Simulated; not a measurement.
Debugging energies of removing a hydrogen of C2H6OSSi, SMILES CC(=O)[SiH2]S (the Python package of the program (0.2.0)).

`c2h6ossi.py`:
```python
'''Cost of removing each kind of hydrogen from C2H6OSSi, fragments frozen.'''

import logging
import sys

import dft as az
from ase import Atoms

logging.basicConfig(stream=sys.stdout, format='%(levelname)s %(message)s')
logger = logging.getLogger('run')
logger.setLevel(logging.INFO)


def energy_of(molecule, charge=0, unpaired=0):
    calc = (
        molecule.calculation()
        .basis(gaussian='def2-SVP')
        .functional('HF')
    )
    if charge:
        calc = calc.charge(charge)
    if unpaired:
        calc = calc.spin('collinear', total=unpaired)
    report = calc.run(threads=1).report()
    if report['published_state_doubts']:
        print('  doubts:', report['published_state_doubts'])
    return report['free_energy_ev']

def without(molecule, index):
    rest = az.Crystal.molecule()
    for i, site in enumerate(molecule.cartesian_sites):
        if i != index:
            rest = rest.atom(site.symbol, site.position_ang)
    return rest

atoms = Atoms(['C', 'C', 'O', 'Si', 'S', 'H', 'H', 'H', 'H', 'H', 'H'], positions=[
    (-1.6175, -0.5381, 0.3154),
    (-0.5926, 0.3428, -0.3341),
    (-0.8048, 1.0218, -1.3322),
    (1.1318, 0.4096, 0.4215),
    (2.528, -0.6001, -0.8678),
    (-1.7933, -0.2181, 1.346),
    (-1.2882, -1.5805, 0.2943),
    (-2.5601, -0.4621, -0.2351),
    (1.616, 1.8021, 0.6201),
    (1.163, -0.2757, 1.7422),
    (2.2178, 0.0982, -1.9702),
])
system = az.Crystal.molecule_from_ase(atoms)

whole = energy_of(system, 0)
hydrogen = energy_of(az.Crystal.molecule().atom('H', (0, 0, 0)), 0, 1)
logger.info(f'E(molecule) = {whole:.5f} eV, E(H) = {hydrogen:.5f} eV')
for index in [7, 9, 10]:
    radical = energy_of(without(system, index), 0, 1)
    logger.info(f'H{index}: homolysis {23.060548 * (radical + hydrogen - whole):.1f} kcal/mol')
    anion = energy_of(without(system, index), -1)
    logger.info(f'H{index}: loss of a proton {23.060548 * (anion - whole):.1f} kcal/mol')
```

```console
$ python c2h6ossi.py
Traceback (most recent call last):
  File "c2h6ossi.py", line 51, in <module>
    whole = energy_of(system, 0)
  File "c2h6ossi.py", line 24, in energy_of
    report = calc.run(threads=1).report()
TypeError: 'dict' object is not callable
```

What is wrong, and how is it mended?

The fault: report is a dict, not a method. Mended:

```diff
--- before
+++ after
@@ -23,3 +23,3 @@
         calc = calc.spin('collinear', total=unpaired)
-    report = calc.run(threads=1).report()
+    report = calc.run(threads=1).report
     if report['published_state_doubts']:
```

After the fix:

`python c2h6ossi.py` gives:
```text
INFO E(molecule) = -22863.91412 eV, E(H) = -13.58606 eV
INFO H7: homolysis 91.1 kcal/mol
INFO H7: loss of a proton 421.0 kcal/mol
INFO H9: homolysis 77.4 kcal/mol
INFO H9: loss of a proton 391.8 kcal/mol
INFO H10: homolysis 67.5 kcal/mol
INFO H10: loss of a proton 351.5 kcal/mol
```

Reading the output:
- Total energies depend on the basis set; only differences at equal settings carry meaning.
- The geometry is a force-field or estimated start, not a minimum of this method, and the basis set is short of its limit. All parts are taken at fixed geometry, without zero-point energy.
- Hartree-Fock leaves correlation out, so bond, atomisation and ionisation energies come out well too low.
- Anions want diffuse functions, which this basis lacks.
- The whole script took 47 s on 1 thread of Arm Neoverse V1 (shared host), peak memory 0.43 GiB.
